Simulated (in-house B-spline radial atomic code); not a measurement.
# Fm²²⁺: RPA and G0W0 on different mean-field starts

G0W0 and RPA are one-shot methods. How much does the choice of start matter for Fm²²⁺?

Method: RPA, second order, AC-SOSEX and G0W0 (contour deformation) on a scalar-relativistic mean field, all electrons; no spin-orbit coupling, Breit or QED terms, no two-electron picture change. Code: an in-house B-spline radial atomic code, version 1.

### 1 Starting point

```
element       : fermium (Z = 100)
charge        : +22
electrons     : 78
configuration : [Xe] 4f14 5d10
Hamiltonian   : scalar-relativistic (spin-free one-electron X2C), finite nucleus
starts        : Hartree-Fock, PBE, PBEsol, HSE06, TPSS
```

The outer shells:

Fm22+
```
[Xe] core
4f [↑↓][↑↓][↑↓][↑↓][↑↓][↑↓][↑↓]
5d [↑↓][↑↓][↑↓][↑↓][↑↓]
```

### 2 Run with the Hartree-Fock start

Settings of the run:

```ini
Z = 100
electrons = 78.0
configuration = [Xe] 4f14 5d10
hamiltonian = x2c
method = hf
lmax = 9
rms_radius = 5.885171946257791
spin_polarised = False
box_radius = 3.81
intervals = 62
```

On the command line:

```sh
$ python run_gw.py task.json out
```

task.json lists these runs, among others, and the program works through them in turn.

Main fields of the result record, rounded:

```text
{
  "status": "converged",
  "energies [hartree]": {
    "mean_field": -34573.91323,
    "exx_total": -34573.91323,
    "exchange": -541.4609375,
    "rpa": -7.2125773,
    "rpa_summed": -6.9937049,
    "direct_second_order": -7.7783012,
    "second_order_exchange": 1.9626317,
    "sosex": 1.9004043
  },
  "rpa_by_multipole [hartree]": [-1.4115, -2.34466, -1.19468, -0.831155, -0.500939, -0.335829, -0.197279, -0.106552, -0.0464532, -0.0177922, -0.00553601, -0.0012033, -0.000131051],
  "polarisability [bohr^3: independent particles, RPA]": [0.350718, 0.242987],
  "gap [hartree]": 6.301759,
  "levels [hartree]": [
    {"name": "5d", "occ": 1, "e": -22.96135, "sx": -3.006279, "vxc": -3.006279, "sc": -0.02865694, "z": 0.9886196, "qp": -22.99482, "tail": -0.004810753},
    {"name": "5p", "occ": 1, "e": -29.39107, "sx": -3.889819, "vxc": -3.889819, "sc": 0.3967757, "z": 0.8552546, "qp": -28.99825, "tail": -0.003950924},
    {"name": "4f", "occ": 1, "e": -41.02382, "sx": -6.767276, "vxc": -6.767276, "sc": 0.2524949, "z": 0.9741054, "qp": -40.77963, "tail": -0.008301233},
    {"name": "6s", "occ": 0, "e": -16.65959, "sx": -0.6807445, "vxc": -0.6807445, "sc": -0.115392, "z": 0.9924749, "qp": -16.77672, "tail": -0.001743964}
  ]
}
```

Run time: 4.1 s. Hardware: 1 thread, shared host.

In the record, exx_total is the Hartree-Fock functional on the start's orbitals, rpa_summed the RPA energy up to lmax and rpa the same with the tail beyond it, gap the smallest same-spin excitation energy of the start. For a level, e is the start's value, sx and sc the exchange and correlation self-energies, vxc the start's own term, z the quasi-particle weight, and qp = e + sx − vxc + sc + tail. Deeper levels of weight under 0.85 meet poles of the self-energy and are not shown.

The 5d level moves from -624.81 to -625.72 eV (weight 0.99).

The largest part of the RPA energy comes from multipole 1 (34 % of the sum).

### 3 Run with the PBE start

Settings: those of step 2 with these lines changed.

```diff
@@ -4,3 +4,3 @@
 hamiltonian = x2c
-method = hf
+method = pbe,pbe
 lmax = 9
```

Main fields:

```text
{
  "status": "converged",
  "energies [hartree]": {
    "mean_field": -34583.11007,
    "exx_total": -34573.84255,
    "exchange": -541.3405837,
    "rpa": -7.5304529,
    "rpa_summed": -7.3083683,
    "direct_second_order": -8.1955436,
    "second_order_exchange": 2.0495588,
    "sosex": 1.9765604
  },
  "rpa_by_multipole [hartree]": [-1.4818, -2.46272, -1.24859, -0.865323, -0.518971, -0.347309, -0.202496, -0.108857, -0.0472728, -0.0180665, -0.00561072, -0.00121772, -0.000131987],
  "polarisability [bohr^3: independent particles, RPA]": [0.424236, 0.276095],
  "gap [hartree]": 5.082394,
  "levels [hartree]": [
    {"name": "5d", "occ": 1, "e": -22.33343, "sx": -3.019212, "vxc": -2.393609, "sc": -0.02319389, "z": 0.9852423, "qp": -22.98713, "tail": -0.004900309},
    {"name": "4f", "occ": 1, "e": -39.44174, "sx": -6.763053, "vxc": -5.174195, "sc": 0.2841216, "z": 0.9429853, "qp": -40.75461, "tail": -0.008135174},
    {"name": "6s", "occ": 0, "e": -17.25104, "sx": -0.7139405, "vxc": -1.308379, "sc": -0.1317721, "z": 0.9896485, "qp": -16.79022, "tail": -0.001847008}
  ]
}
```

It took 4.1 s on 1 thread, shared host.

G0W0 moves 5d down by 17.8 eV, to -625.51 eV.

### 4 Run with the PBEsol start

Settings: those of step 3 with these lines changed.

```diff
@@ -4,3 +4,3 @@
 hamiltonian = x2c
-method = pbe,pbe
+method = pbesol
 lmax = 9
```

Main fields:

```text
{
  "status": "converged",
  "energies [hartree]": {
    "mean_field": -34573.86241,
    "exx_total": -34573.84159,
    "exchange": -541.2440527,
    "rpa": -7.5320189,
    "rpa_summed": -7.3099481,
    "direct_second_order": -8.1978217,
    "second_order_exchange": 2.0497832,
    "sosex": 1.976721
  },
  "rpa_by_multipole [hartree]": [-1.48296, -2.463, -1.24873, -0.865352, -0.51898, -0.347302, -0.20249, -0.108849, -0.0472696, -0.0180654, -0.0056102, -0.0012176, -0.000131949],
  "polarisability [bohr^3: independent particles, RPA]": [0.424108, 0.275925],
  "gap [hartree]": 5.088918,
  "levels [hartree]": [
    {"name": "5d", "occ": 1, "e": -22.33102, "sx": -3.020173, "vxc": -2.391255, "sc": -0.02321964, "z": 0.9852445, "qp": -22.98806, "tail": -0.004900514},
    {"name": "4f", "occ": 1, "e": -39.44311, "sx": -6.762519, "vxc": -5.170521, "sc": 0.2844232, "z": 0.9438199, "qp": -40.75882, "tail": -0.008141114},
    {"name": "6s", "occ": 0, "e": -17.2421, "sx": -0.7172281, "vxc": -1.303408, "sc": -0.1319941, "z": 0.9896478, "qp": -16.78977, "tail": -0.001854519}
  ]
}
```

Run time: 4 s. Hardware: 1 thread, shared host.

Highest level 5d: -607.66 eV in the start, -625.54 eV after G0W0, weight 0.99.

### 5 Run with the HSE06 start

Settings: those of step 4 with these lines changed.

```diff
@@ -4,3 +4,3 @@
 hamiltonian = x2c
-method = pbesol
+method = hse06
 lmax = 9
```

Main fields:

```text
{
  "status": "converged",
  "energies [hartree]": {
    "mean_field": -34581.81127,
    "exx_total": -34573.87587,
    "exchange": -541.3776926,
    "rpa": -7.4491305,
    "rpa_summed": -7.2278176,
    "direct_second_order": -8.0874064,
    "second_order_exchange": 2.0272517,
    "sosex": 1.9571556
  },
  "rpa_by_multipole [hartree]": [-1.46314, -2.43266, -1.23487, -0.856721, -0.514452, -0.344451, -0.201211, -0.108296, -0.0470741, -0.0180005, -0.00559291, -0.00121435, -0.000131784],
  "polarisability [bohr^3: independent particles, RPA]": [0.404664, 0.26764],
  "gap [hartree]": 5.365285,
  "levels [hartree]": [
    {"name": "5d", "occ": 1, "e": -22.49024, "sx": -3.015769, "vxc": -2.546608, "sc": -0.02496592, "z": 0.9861717, "qp": -22.98925, "tail": -0.004880706},
    {"name": "6s", "occ": 0, "e": -17.12495, "sx": -0.7058983, "vxc": -1.173016, "sc": -0.1277485, "z": 0.990415, "qp": -16.78741, "tail": -0.001822662}
  ]
}
```

Wall time 4.4 s (1 thread, shared host).

The 5d level moves from -611.99 to -625.57 eV (weight 0.99).

### 6 Run with the TPSS start

Settings: those of step 5 with these lines changed.

```diff
@@ -4,3 +4,3 @@
 hamiltonian = x2c
-method = hse06
+method = tpss,tpss
 lmax = 9
```

Main fields:

```text
{
  "status": "converged",
  "energies [hartree]": {
    "mean_field": -34581.20539,
    "exx_total": -34573.86571,
    "exchange": -541.3412768,
    "rpa": -7.5173196,
    "rpa_summed": -7.2955638,
    "direct_second_order": -8.1787959,
    "second_order_exchange": 2.0458359,
    "sosex": 1.973259
  },
  "rpa_by_multipole [hartree]": [-1.47766, -2.45927, -1.24656, -0.864051, -0.518186, -0.34677, -0.202191, -0.108692, -0.0472018, -0.0180389, -0.00560234, -0.00121595, -0.000131854],
  "polarisability [bohr^3: independent particles, RPA]": [0.421267, 0.274574],
  "gap [hartree]": 5.142016,
  "levels [hartree]": [
    {"name": "5d", "occ": 1, "e": -22.34347, "sx": -3.020176, "vxc": -2.402544, "sc": -0.02318282, "z": 0.9853732, "qp": -22.98917, "tail": -0.004885533},
    {"name": "4f", "occ": 1, "e": -39.43497, "sx": -6.762429, "vxc": -5.159517, "sc": 0.2800363, "z": 0.9327026, "qp": -40.76588, "tail": -0.008034309},
    {"name": "6s", "occ": 0, "e": -17.20145, "sx": -0.7130474, "vxc": -1.257798, "sc": -0.1308721, "z": 0.9898274, "qp": -16.78941, "tail": -0.001838072}
  ]
}
```

Wall time 3.3 s (1 thread, shared host).

The 5d level moves from -608.00 to -625.57 eV (weight 0.99).

### 7 All runs in one table

| start | level | mean field (eV) | G0W0 (eV) | weight | RPA (hartree) | RPA+SOSEX (hartree) | α, direct RPA (bohr³) | time | miss (eV) |
| --- | --- | --- | --- | --- | --- | --- | --- | --- | --- |
| Hartree-Fock | 5d | -624.81 | -625.72 | 0.989 | -7.21258 | -5.31217 | 0.2430 | 4.1 s | +9.72 |
| PBE | 5d | -607.72 | -625.51 | 0.985 | -7.53045 | -5.55389 | 0.2761 | 4.1 s | +9.51 |
| PBEsol | 5d | -607.66 | -625.54 | 0.985 | -7.53202 | -5.55530 | 0.2759 | 4 s | +9.54 |
| HSE06 | 5d | -611.99 | -625.57 | 0.986 | -7.44913 | -5.49197 | 0.2676 | 4.4 s | +9.57 |
| TPSS | 5d | -608.00 | -625.57 | 0.985 | -7.51732 | -5.54406 | 0.2746 | 3.3 s | +9.57 |

The miss is the G0W0 removal energy (the level with its sign changed) less the tabulated theoretical ionisation energy, 616.00 ± 4 eV. Times are single runs on a shared host.

### 8 Outcome

| quantity | value |
| --- | --- |
| highest level, mean field (range over the runs) | -624.81 to -607.66 eV |
| highest level, G0W0 (range over the runs) | -625.72 to -625.51 eV |
| RPA correlation energy | -7.532 to -7.213 hartree |
| RPA+SOSEX | -5.5553 to -5.3122 hartree |
| tabulated theoretical ionisation energy (5d shell) | 616.00 ± 4 eV (NIST Atomic Spectra Database, ionization energies) |
| G0W0 removal energy less that value | +9.51 to +9.72 eV |

What this shows: The starts spread the highest level over 17.2 eV; after G0W0 0.21 eV remain, 1.2 % of that. Starts without exact exchange bind the level too weakly, through self-interaction, and G0W0 pulls it down by 18 eV. The RPA energy is largest in size on PBEsol and smallest on Hartree-Fock, 4.2 % apart; over the runs it loosely follows the gap of the start, as smaller excitation energies give more correlation. The tabulated theoretical ionisation energy is 616.00 ± 4 eV. G0W0 is off by about +9.57 eV (+1.6 %) in every run shown, whatever the start. Without spin-orbit coupling the level is the average over j, while the tabulated threshold takes the electron from j = 5/2, which is bound less; that pushes the computed values up by a part of the shell's splitting. Read as a removal energy, the bare PBE level is off by -8.28 eV (-1.3 %) and the nearest bare level, HSE06's, by -4.01 eV. Spin-orbit coupling, which splits the 5d shell strongly in so heavy an element, is left out.
